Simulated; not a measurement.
# LiZrPd2: one candidate structure, part 3 of 3

Where does LiZrPd2 go from the start given, layered alpha-NaFeO2 type (R-3m, No. 166)?

DFT PBE, scalar-relativistic, plane waves, PAW.

### 4 Full relaxation


Contents of input.yaml:

```yaml
crystal:
  lattice:
    - [1.6544158615, 0.955177443, 7.7134727557]
    - [-1.6544158615, 0.955177443, 7.7134727557]
    - [0.0, -1.910354886, 7.7134727557]
  atoms:
    - { symbol: Li, position: [0.0, 0.0, 0.0] }
    - { symbol: Zr, position: [0.5, 0.5, 0.5] }
    - { symbol: Pd, position: [0.2494119746, 0.2494119746, 0.2494119746] }
    - { symbol: Pd, position: [0.7505880254, 0.7505880254, 0.7505880254] }
basis:
  ecutwfc: 420
kpoints:
  mp_grid: { grid: [18, 18, 18] }
hamiltonian:
  xc: pbe
scf:
  occupations: { method: gaussian, width: 0.1 }
output:
  forces: true
  stress: true
  eigenvalues: true
relax:
  adjacent_minimum: "off"
  f_tol: 0.01
  max_steps: 80
  cell: { stress_tol: 0.05 }
```

Run with:

```sh
$ dft run input.yaml --threads 1 --pin off --max-ram 2560MiB --backend cpu --events-out ev --progress --plain --runs-dir out
```

Output:

```text
Warning: RAYON_NUM_THREADS=1 ignored (pool sized by the plan → 1); use --threads N
basis.fft_grid_basis auto: the FFT boxes are laid along the combinations [[1, 0, -1], [0, 1, -1], [0, 0, 1]] of the cell's own vectors, 3.309, 3.309 and 7.947 Å long. The dense box has 24×24×54 points. Along the cell's own vectors, as sized, it would have 54×54×54, 5.06 times as many. Of the 12 symmetry operations that the crystal satisfies within crystal.symmetry.tolerance (time reversal apart; of a slab, those that keep its plane) the dense box along the cell's own vectors carries 12, and the one as laid loses 8 of those. basis.fft_grid_basis: typed keeps the cell's own vectors: state it where this run's energies or levels are differenced outside the engine with another run's, or held beside a run that keeps those vectors.
Engine: dft, aarch64-unknown-linux-gnu
Pseudopotentials: kind: paw
Pseudopotential: Li, paw, valence charge 3, recommended cutoff 420 eV (normal), Li.paw
Pseudopotential: Zr, paw, valence charge 12, recommended cutoff 420 eV (normal), Zr.paw
Pseudopotential: Pd, paw, valence charge 18, recommended cutoff 420 eV (normal), Pd.paw
Functional definition: PBE
  parameter kappa = 0.804
  parameter beta = 0.06672455060314922
  exchange = pbe_x(kappa = kappa, mu = beta*pi^2/3)
  correlation = pbe_c(beta = beta)
Crystal: 4 atoms, lattice volume = 73.136 Å³
Basis set: ecut = 420 eV, 1465 PW (Γ), FFT grids on a1−a3, a2−a3, a3, exchange–correlation on 48×48×108 points (8 copies of the dense FFT grid, shifted against one another)
Bands: 31, of which v1, the nominal top of the filled ones, is band 26 counted from 1 (25 counted from 0)
Symmetry: 12 space group operations
Space group: R-3m (ITA 166), of the structure as read, at distance tolerance 4.2e-5 Å
k-points: 580 of 5832
Non-local potential: Li, projectors of the file, l = 0: 3, l = 1: 2, l = 2: 1
Non-local potential: Zr, projectors of the file, l = 0: 3, l = 1: 2, l = 2: 2, l = 3: 2
Non-local potential: Pd, projectors of the file, l = 0: 2, l = 1: 2, l = 2: 2, l = 3: 1
PAW form: soft (Blöchl's): semilocal exchange-correlation on the pseudo side does not see the compensation charge
PAW one-centre angular grid: Li, 110 points (default); XC on 64 Gauss nodes
PAW one-centre angular grid: Zr, 590 points (default); XC on 64 Gauss nodes
PAW one-centre angular grid: Pd, 590 points (default); XC on 64 Gauss nodes
Initial density: superposition of atomic densities (neutral atoms: chi_scale 0, normalization atom), corrected by the library's trained network
Initial wavefunctions: pseudopotential atomic-orbital guess
Functional: x = pbe(κ = 0.804, μ = 0.2195149727645171), c = pbe(β = 0.06672455060314922)
SCF iter   1: F=—  HF=-18335.709695 eV  |F-HF|=—  |Δ(HF+E_count)|=         —  Δρ=5.01e-3  dr2=6.79e-2  ethr=1.77e-3  ⟨swp⟩=5.0  Hψ=64905  notcnv=0
preconditioner: auto → Kerker (q_TF=auto, 2.569 Å⁻¹)  [metal: Δε(μ)=0.005 eV  Ē_g=5.062 eV  σ=0.100 eV  W_gap=0.03  n_scr=24 (ndim 8)  ℏωp=21.7 eV  f_vac=0.000  D(μ)=2.07/eV (n_scr^D=16)]
SCF iter   2: F=—  HF=-18335.706052 eV  |F-HF|=—  |Δ(HF+E_count)|=   3.64e-3  Δρ=2.76e-3  dr2=2.85e-2  ethr=1.33e-4  ⟨swp⟩=1.0  Hψ=22620  notcnv=0
SCF iter   3: F=—  HF=-18335.702615 eV  |F-HF|=—  |Δ(HF+E_count)|=   3.44e-3  Δρ=7.36e-4  dr2=2.05e-3  ethr=5.59e-5  ⟨swp⟩=1.4  Hψ=17811  notcnv=0
SCF iter   4: F=—  HF=-18335.702288 eV  |F-HF|=—  |Δ(HF+E_count)|=   3.27e-4  Δρ=3.26e-4  dr2=1.74e-4  ethr=4.02e-6  ⟨swp⟩=2.0  Hψ=20027  notcnv=0
SCF iter   5: F=—  HF=-18335.702260 eV  |F-HF|=—  |Δ(HF+E_count)|=   2.82e-5  Δρ=7.84e-5  dr2=6.20e-6  ethr=3.42e-7  ⟨swp⟩=2.0  Hψ=23502  notcnv=0
SCF iter   6: F=—  HF=-18335.702248 eV  |F-HF|=—  |Δ(HF+E_count)|=   1.18e-5  Δρ=2.33e-5  dr2=3.84e-7  ethr=1.21e-8  ⟨swp⟩=2.0  Hψ=24815  notcnv=0
SCF iter   7: F=-18335.702248 eV  HF=-18335.702248 eV  |F-HF|=1.53e-8  |Δ(HF+E_count)|=   3.34e-9  Δρ=7.87e-6  dr2=3.78e-8  ethr=1.96e-10  ⟨swp⟩=7.2  Hψ=71844  notcnv=0
SCF 1 converged in 7 iterations: F = -18335.702248 eV  dr2 = 3.78e-8
relax step   1: F+E_penalty+E_count = -18335.70224776 eV  Δ(F+E_penalty+E_count) = +0.000e0 eV  max|allowed force component| = 7.332e-2 eV/Å  Δτ_max = 0.0000 Å  P = +0.080 GPa  Ω = 73.136 Å³  (7 SCF iters, dr2 threshold 1.00e-7 eV, accepted)
Crystal: 4 atoms, lattice volume = 72.437 Å³
Basis set: ecut = 420 eV, 1461 PW (Γ), FFT grids on a1−a3, a2−a3, a3, exchange–correlation on 48×48×108 points (8 copies of the dense FFT grid, shifted against one another)
Initial density: handed on by an earlier stage of this run
Initial wavefunctions: those handed on with the density
iter 1 solved again at ethr=7.74e-5 eV; its pass at ethr=3.10e-3 eV (dr2=3.95e-2 eV) is discarded
SCF iter   1: F=—  HF=-18335.716259 eV  |F-HF|=—  |Δ(HF+E_count)|=         —  Δρ=3.98e-3  dr2=3.77e-2  ethr=7.74e-5  ⟨swp⟩=1.0  Hψ=80685  notcnv=0
preconditioner: auto → Kerker (q_TF=auto, 2.573 Å⁻¹)  [metal: Δε(μ)=0.001 eV  Ē_g=4.985 eV  σ=0.100 eV  W_gap=0.00  n_scr=24 (ndim 8)  ℏωp=21.8 eV  f_vac=0.000  D(μ)=2.04/eV (n_scr^D=10)]
SCF iter   2: F=—  HF=-18335.713264 eV  |F-HF|=—  |Δ(HF+E_count)|=   2.99e-3  Δρ=2.09e-3  dr2=1.08e-2  ethr=7.39e-5  ⟨swp⟩=1.0  Hψ=17980  notcnv=0
SCF iter   3: F=—  HF=-18335.712018 eV  |F-HF|=—  |Δ(HF+E_count)|=   1.25e-3  Δρ=3.37e-4  dr2=1.48e-4  ethr=2.12e-5  ⟨swp⟩=1.1  Hψ=18025  notcnv=0
SCF iter   4: F=—  HF=-18335.712012 eV  |F-HF|=—  |Δ(HF+E_count)|=   6.41e-6  Δρ=1.23e-4  dr2=1.36e-5  ethr=2.91e-7  ⟨swp⟩=2.0  Hψ=23684  notcnv=0
SCF iter   5: F=—  HF=-18335.712009 eV  |F-HF|=—  |Δ(HF+E_count)|=   2.81e-6  Δρ=3.48e-5  dr2=1.26e-6  ethr=2.67e-8  ⟨swp⟩=2.0  Hψ=25255  notcnv=0
SCF iter   6: F=-18335.712009 eV  HF=-18335.712009 eV  |F-HF|=9.72e-8  |Δ(HF+E_count)|=   2.20e-7  Δρ=1.05e-5  dr2=1.59e-7  ethr=7.84e-10  ⟨swp⟩=4.9  Hψ=69810  notcnv=0
SCF 2 converged in 6 iterations: F = -18335.712009 eV  dr2 = 1.59e-7
relax step   2: F+E_penalty+E_count = -18335.71200876 eV  Δ(F+E_penalty+E_count) = -9.761e-3 eV  max|allowed force component| = 2.766e-2 eV/Å  Δτ_max = 0.0121 Å  P = +0.097 GPa  Ω = 72.437 Å³  energy of the carried Pulay correction = +1.550e-4 eV  (6 SCF iters, dr2 threshold 4.00e-7 eV, accepted)
Crystal: 4 atoms, lattice volume = 70.237 Å³
Basis set: ecut = 420 eV, 1353 PW (Γ), FFT grids on a1−a3, a2−a3, a3, exchange–correlation on 48×48×108 points (8 copies of the dense FFT grid, shifted against one another)
iter 1 solved again at ethr=1.11e-3 eV; its pass at ethr=3.10e-3 eV (dr2=5.68e-1 eV) is discarded
SCF iter   1: F=—  HF=-18335.788049 eV  |F-HF|=—  |Δ(HF+E_count)|=         —  Δρ=1.52e-2  dr2=5.69e-1  ethr=1.11e-3  ⟨swp⟩=1.0  Hψ=96797  notcnv=0
preconditioner: auto → Kerker (q_TF=auto, 2.587 Å⁻¹)  [metal: Δε(μ)=0.003 eV  Ē_g=4.893 eV  σ=0.100 eV  W_gap=0.02  n_scr=24 (ndim 8)  ℏωp=22.2 eV  f_vac=0.000  D(μ)=2.25/eV (n_scr^D=18)]
SCF iter   2: F=—  HF=-18335.748389 eV  |F-HF|=—  |Δ(HF+E_count)|=   3.97e-2  Δρ=7.90e-3  dr2=1.75e-1  ethr=1.11e-3  ⟨swp⟩=1.0  Hψ=17981  notcnv=0
SCF iter   3: F=—  HF=-18335.730035 eV  |F-HF|=—  |Δ(HF+E_count)|=   1.84e-2  Δρ=1.30e-3  dr2=3.43e-3  ethr=3.43e-4  ⟨swp⟩=1.1  Hψ=18271  notcnv=0  defer=3
SCF iter   4: F=—  HF=-18335.729788 eV  |F-HF|=—  |Δ(HF+E_count)|=   2.46e-4  Δρ=3.73e-4  dr2=7.98e-5  ethr=6.73e-6  ⟨swp⟩=1.6  Hψ=21766  notcnv=0  defer=4
SCF iter   5: F=—  HF=-18335.729874 eV  |F-HF|=—  |Δ(HF+E_count)|=   8.60e-5  Δρ=7.45e-5  dr2=2.62e-6  ethr=1.56e-7  ⟨swp⟩=2.0  Hψ=25067  notcnv=0  defer=5
SCF iter   6: F=-18335.729875 eV  HF=-18335.729875 eV  |F-HF|=2.59e-8  |Δ(HF+E_count)|=   6.37e-7  Δρ=1.50e-5  dr2=1.42e-7  ethr=7.84e-10  ⟨swp⟩=5.9  Hψ=75703  notcnv=0
SCF 3 converged in 6 iterations: F = -18335.729875 eV  dr2 = 1.42e-7
relax step   3: F+E_penalty+E_count = -18335.72987495 eV  Δ(F+E_penalty+E_count) = -1.787e-2 eV  max|allowed force component| = 1.692e-1 eV/Å  Δτ_max = 0.0127 Å  P = +0.880 GPa  Ω = 70.237 Å³  energy of the carried Pulay correction = +6.528e-4 eV  (6 SCF iters, dr2 threshold 4.00e-7 eV, accepted)
[... from here on, the SCF cycles and remarks between the steps are left out ...]
relax step   4: F+E_penalty+E_count = -18335.67252989 eV  Δ(F+E_penalty+E_count) = +5.735e-2 eV  max|allowed force component| = 4.671e-1 eV/Å  Δτ_max = 0.0895 Å  P = -4.973 GPa  Ω = 71.776 Å³  energy of the carried Pulay correction = +3.030e-4 eV  (8 SCF iters, dr2 threshold 4.00e-7 eV, rejected (line search))
relax step   5: F+E_penalty+E_count = -18335.74263924 eV  Δ(F+E_penalty+E_count) = -1.276e-2 eV  max|allowed force component| = 4.180e-2 eV/Å  Δτ_max = 0.0323 Å  P = -0.197 GPa  Ω = 69.570 Å³  energy of the carried Pulay correction = +8.065e-4 eV  (11 SCF iters, accepted)
relax step   6: F+E_penalty+E_count = -18335.73738219 eV  Δ(F+E_penalty+E_count) = +5.257e-3 eV  max|allowed force component| = 1.757e-3 eV/Å  Δτ_max = 0.0256 Å  P = +0.406 GPa  Ω = 67.945 Å³  energy of the carried Pulay correction = +1.188e-3 eV  (7 SCF iters, dr2 threshold 1.83e-7 eV, rejected (line search))
relax step   7: F+E_penalty+E_count = -18335.74428682 eV  Δ(F+E_penalty+E_count) = -1.648e-3 eV  max|allowed force component| = 9.993e-3 eV/Å  Δτ_max = 0.0153 Å  P = -0.261 GPa  Ω = 69.111 Å³  energy of the carried Pulay correction = +9.134e-4 eV  (10 SCF iters, accepted)
relax step   8: F+E_penalty+E_count = -18335.74448719 eV  Δ(F+E_penalty+E_count) = -2.004e-4 eV  max|allowed force component| = 2.001e-2 eV/Å  Δτ_max = 0.0023 Å  P = +0.268 GPa  Ω = 68.634 Å³  energy of the carried Pulay correction = +1.025e-3 eV  (6 SCF iters, dr2 threshold 1.91e-7 eV, accepted)
relax step   9: F+E_penalty+E_count = -18335.74460410 eV  Δ(F+E_penalty+E_count) = -1.169e-4 eV  max|allowed force component| = 3.334e-5 eV/Å  Δτ_max = 0.0005 Å  P = +0.005 GPa  Ω = 68.803 Å³  energy of the carried Pulay correction = +9.854e-4 eV  (6 SCF iters, dr2 threshold 2.66e-7 eV, accepted)
relax step  10: F+E_penalty+E_count = -18335.74433560 eV  Δ(F+E_penalty+E_count) = +2.685e-4 eV  max|allowed force component| = 4.704e-5 eV/Å  Δτ_max = 0.0000 Å  P = +0.041 GPa  Ω = 68.803 Å³  stress off target by 1.16e-1 GPa  SCF on the basis re-selected at this cell (its energy is not comparable with the rows above)  (6 SCF iters)
relax step  11: F+E_penalty+E_count = -18335.74437278 eV  Δ(F+E_penalty+E_count) = -3.718e-5 eV  max|allowed force component| = 3.246e-5 eV/Å  Δτ_max = 0.0005 Å  P = +0.002 GPa  Ω = 68.814 Å³  energy of the carried Pulay correction = -5.966e-6 eV  (6 SCF iters, dr2 threshold 3.34e-8 eV, accepted)
iter 1 solved again at ethr=5.30e-8 eV; its pass at ethr=3.10e-3 eV (dr2=2.70e-5 eV) is discarded
SCF iter   1: F=—  HF=-18335.744383 eV  |F-HF|=—  |Δ(HF+E_count)|=         —  Δρ=6.06e-5  dr2=5.68e-8  ethr=5.30e-8  ⟨swp⟩=3.0  Hψ=112665  notcnv=0
preconditioner: auto → Kerker (q_TF=auto, 2.595 Å⁻¹)  [metal: Δε(μ)=0.002 eV  Ē_g=5.021 eV  σ=0.100 eV  W_gap=0.01  n_scr=24 (ndim 8)  ℏωp=22.4 eV  f_vac=0.000  D(μ)=2.32/eV (n_scr^D=18)]
SCF iter   2: F=—  HF=-18335.744375 eV  |F-HF|=—  |Δ(HF+E_count)|=   7.70e-6  Δρ=3.07e-5  dr2=1.40e-8  ethr=1.11e-10  ⟨swp⟩=2.0  Hψ=30658  notcnv=0
SCF iter   3: F=—  HF=-18335.744379 eV  |F-HF|=—  |Δ(HF+E_count)|=   3.65e-6  Δρ=1.84e-6  dr2=1.08e-9  ethr=2.74e-11  ⟨swp⟩=2.2  Hψ=27382  notcnv=0
SCF iter   4: F=—  HF=-18335.744379 eV  |F-HF|=—  |Δ(HF+E_count)|=   8.44e-9  Δρ=3.41e-7  dr2=2.31e-10  ethr=2.11e-12  ⟨swp⟩=2.0  Hψ=25130  notcnv=0
SCF iter   5: F=—  HF=-18335.744379 eV  |F-HF|=—  |Δ(HF+E_count)|=  1.09e-11  Δρ=1.84e-7  dr2=8.81e-11  ethr=1.00e-12  ⟨swp⟩=1.0  Hψ=17980  notcnv=0
iter 6 did not close the SCF: its close was put off for the readings that it lacked (scf_convergence_deferred on its scf_iter line)
SCF iter   6: F=-18335.744379 eV  HF=-18335.744379 eV  |F-HF|=3.64e-12  |Δ(HF+E_count)|=  7.28e-12  Δρ=2.72e-8  dr2=1.40e-12  ethr=1.00e-12  ⟨swp⟩=1.0  Hψ=17980  notcnv=0
iter 7 did not close the SCF: its close was put off for the readings that it lacked (scf_convergence_deferred on its scf_iter line)
SCF iter   7: F=-18335.744379 eV  HF=-18335.744379 eV  |F-HF|=0.00e0  |Δ(HF+E_count)|=  3.64e-12  Δρ=1.11e-8  dr2=1.35e-13  ethr=1.00e-12  ⟨swp⟩=1.0  Hψ=17980  notcnv=0
iter 8 did not close the SCF: its close was put off for the readings that it lacked (scf_convergence_deferred on its scf_iter line)
SCF iter   8: F=-18335.744379 eV  HF=-18335.744379 eV  |F-HF|=7.28e-12  |Δ(HF+E_count)|=    0.00e0  Δρ=3.39e-9  dr2=1.50e-14  ethr=1.00e-12  ⟨swp⟩=1.0  Hψ=17980  notcnv=0
iter 9 did not close the SCF: its close was put off for the readings that it lacked (scf_convergence_deferred on its scf_iter line)
SCF iter   9: F=-18335.744379 eV  HF=-18335.744379 eV  |F-HF|=7.28e-12  |Δ(HF+E_count)|=    0.00e0  Δρ=2.03e-9  dr2=5.28e-15  ethr=1.00e-12  ⟨swp⟩=1.0  Hψ=17980  notcnv=0
SCF iter  10: F=-18335.744379 eV  HF=-18335.744379 eV  |F-HF|=3.64e-12  |Δ(HF+E_count)|=    0.00e0  Δρ=2.57e-10  dr2=5.54e-17  ethr=1.00e-12  ⟨swp⟩=1.0  Hψ=38280  notcnv=0
SCF 12 converged in 10 iterations: F = -18335.744379 eV  dr2 = 5.54e-17
relax step  12: F+E_penalty+E_count = -18335.74437893 eV  Δ(F+E_penalty+E_count) = -6.157e-6 eV  max|allowed force component| = 2.376e-5 eV/Å  Δτ_max = 0.0000 Å  P = +0.002 GPa  Ω = 68.814 Å³  stress off target by 1.30e-2 GPa  SCF on the basis re-selected at this cell (its energy is not comparable with the rows above)  (10 SCF iters)
basis re-selected at this cell: Δ(F+E_penalty+E_count) = -6.157e-6 eV, ΔP = -0.000 GPa vs the last step (what re-selecting the basis moved, of the pressure what is left beyond the Pulay correction that the steps carried, after the strain that the cell walked since its last selection, with what the two solves' SCF thresholds leave and, on support functions, any second-order correction that the steps lacked; it is no measure of the basis error at this ecutwfc). This SCF's stress stands 1.30e-2 GPa from its target on what of the cell is left free (relax.cell.stress_tol is 5.00e-2 GPa) and its largest allowed force component is 2.38e-5 eV/Å (relax.f_tol is 1.00e-2 eV/Å): within both
SCF converged after 10 iterations
Free energy (F): -18335.744379 eV
Harris-Foulkes:  -18335.744379 eV  (|F-HF|=3.64e-12)
Internal energy: -18335.732780 eV  (E = F + TS)
E sigma→0 (E₀):  -18335.738579 eV
Entropy (-TS):   -0.011599 eV (-2.900 meV/atom)
Fermi energy:    13.721360 eV
--- Per-component energies (eV) ---
  E_band       = -658.474401
  E_kinetic    = 1386.446873
  E_local      = -5907.375767  (includes V_loc(G=0)·N_el)
  E_nonlocal   = 480.800487
  E_hartree    = 2382.394081
  E_xc         = -510.473649
  E_vxc        = -628.839473  (∫ρ·V_xc dr)
  E_paw        = -10476.596415  (= ΣΔE_a)
  E_vpaw       = -754.295109  (= ΣTr[D̂ρ^β])
  E_aug_tail   = 0.000427  (compensation charges beyond the density's cutoff)
  E_ewald      = -5690.928816
  E_smearing   = -0.011599  (= −TS)
  E_closure    = -0.000000  (closes the sum)
  Σ components = -18335.744379   (vs F -18335.744379, Δ=0.00e0)
--- Forces (eV/Å), atoms counted from 1 ---
  atom   1  Li    -0.00000000     0.00000000     0.00000000
  atom   2  Zr    -0.00000000    -0.00000000     0.00000000
  atom   3  Pd    -0.00000000     0.00000000     0.00002376
  atom   4  Pd     0.00000000    -0.00000000    -0.00002376
  max |Σ_I F_I| component: 4.21e-30 eV/Å
--- Stress (GPa, compression-positive) ---
       -0.003749       0.000000      -0.000000
        0.000000      -0.003749       0.000000
       -0.000000       0.000000       0.013027
  P = ⅓ Tr σ = 0.0018 GPa (0.018 kbar)
--- Band table (eV; the first three rows and the last of 580) ---
  k-point 0: bands = ["-70.6331", "-70.6330", "-36.5238", "-36.5056", "-36.2568", "-36.2568", "-36.2568", "-36.2568", "-35.1774", "-32.0975", "-13.3294", "-12.6832", "-12.6832", "7.6156", "8.9684", "9.2394", "10.9261", "10.9261", "10.9745", "11.0605", "11.0605", "11.1834", "11.3387", "11.3387", "11.6916", "11.6916", "14.0225", "15.1017", "15.1017", "16.0663", "17.7420"]
  k-point 1: bands = ["-70.6328", "-70.6328", "-36.5229", "-36.5053", "-36.2598", "-36.2596", "-36.2575", "-36.2575", "-35.1732", "-32.0972", "-13.3243", "-12.7179", "-12.6909", "7.7004", "9.0356", "9.3029", "10.8515", "10.9269", "10.9618", "11.0298", "11.1001", "11.1491", "11.3432", "11.3513", "11.6789", "11.7360", "14.1126", "14.9896", "15.1815", "15.9343", "17.7197"]
  k-point 2: bands = ["-70.6322", "-70.6322", "-36.5205", "-36.5043", "-36.2682", "-36.2676", "-36.2595", "-36.2595", "-35.1611", "-32.0962", "-13.3095", "-12.8170", "-12.7130", "7.9459", "9.2262", "9.4781", "10.6600", "10.8462", "10.9362", "11.0358", "11.0582", "11.2152", "11.3479", "11.3606", "11.6456", "11.8854", "14.3316", "14.7235", "15.4213", "15.7209", "17.6545"]
  k-point 579: bands = ["-70.6330", "-70.6330", "-36.5227", "-36.5067", "-36.2568", "-36.2568", "-36.2568", "-36.2568", "-35.1774", "-32.0975", "-13.3294", "-12.6832", "-12.6832", "7.8127", "8.6890", "9.2181", "10.2241", "10.9116", "10.9116", "11.0719", "11.0719", "11.3562", "11.3562", "11.6759", "11.6759", "12.6371", "14.0960", "15.0136", "15.1073", "15.1073", "17.7339"]
--- Relaxed structure (10 steps of the walk, 8 accepted, 2 SCFs on fresh bases) ---
  F+E_penalty+E_count = -18335.74437893 eV   max|allowed force component| = 2.376e-5 eV/Å   (the final SCF, on the basis selected at the relaxed cell)
  cell:  # Å, volume = 68.8140 Å³
    - [1.5371570246175783, 0.8874780219496826, 8.407167212488654]
    - [-1.5371570246175783, 0.8874780219496826, 8.407167212488654]
    - [-2.4033607163091805e-33, -1.7749560438993652, 8.407167212488654]
  atoms:
    - { symbol: Li, position: [3.7482543659186134e-20, 3.7482543659186176e-20, 3.748254365918649e-20] }
    - { symbol: Zr, position: [0.5000000000000001, 0.5000000000000001, 0.5000000000000001] }
    - { symbol: Pd, position: [0.25264333719455845, 0.25264333719455845, 0.25264333719455845] }
    - { symbol: Pd, position: [0.7473566628054417, 0.7473566628054417, 0.7473566628054417] }
```

Run time: 12 min. Hardware: 1 thread of Arm Neoverse V2, shared host; peak memory 1.1 GiB.

Step by step:

```csv
step,energy from step 1 (eV/cell),largest force component (eV/Å),pressure (GPa),volume (Å³)
1,0.0000,0.0733,0.08,73.14
2,-0.0098,0.0277,0.10,72.44
3,-0.0276,0.1692,0.88,70.24
4,0.0297,0.4671,-4.97,71.78
5,-0.0404,0.0418,-0.20,69.57
6,-0.0351,0.0018,0.41,67.94
7,-0.0420,0.0100,-0.26,69.11
8,-0.0422,0.0200,0.27,68.63
9,-0.0424,0.0000,0.00,68.80
10,-0.0421,0.0000,0.04,68.80
11,-0.0421,0.0000,0.00,68.81
12,-0.0421,0.0000,0.00,68.81
```

Step 1 is the start. Steps 10, 12 each repeat the geometry before them on a plane-wave basis chosen anew, so the energy can jump there without any move. Steps 4, 6 were tried and not accepted.

Lengths and angles in the start's conventional setting:

|  | before | after | change |
| --- | --- | --- | --- |
| a (Å) | 3.309 | 3.074 | -7.1 % |
| b (Å) | 3.309 | 3.074 | -7.1 % |
| c (Å) | 23.140 | 25.222 | +9.0 % |
| volume (Å³/atom) | 18.28 | 17.20 | -5.9 % |
| shortest distance (Å) | 2.705 | 2.700 | -0.2 % |
| space group (0.01 Å) | R-3m | R-3m | same |

The run keeps the 12 symmetry operations of the start, so it could not have lowered the symmetry.

### 5 Results

The summary covers parts 1 to 3. Changes of volume or cell count from the first structure of part 1.

Formation energies count from the elements, computed with the same settings in runs not shown here.

```
                          quantity                                                                        value
               cell (conventional)  a = 3.074 Å, b = 3.074 Å, c = 25.222 Å, α = 90.00°, β = 90.00°, γ = 120.00°
                       space group                                                               R-3m (No. 166)
                            volume                                                                17.20 Å³/atom
                   gap on the mesh                                                                 none (metal)
formation energy from the elements                                                               -0.379 eV/atom
```

**Reading.** The space group stayed R-3m, and from the first guess the volume went from 16.19 to 17.20 Å³/atom. With -0.38 eV/atom it lies under the elements, which doesn't yet make it stable against other compounds of them.
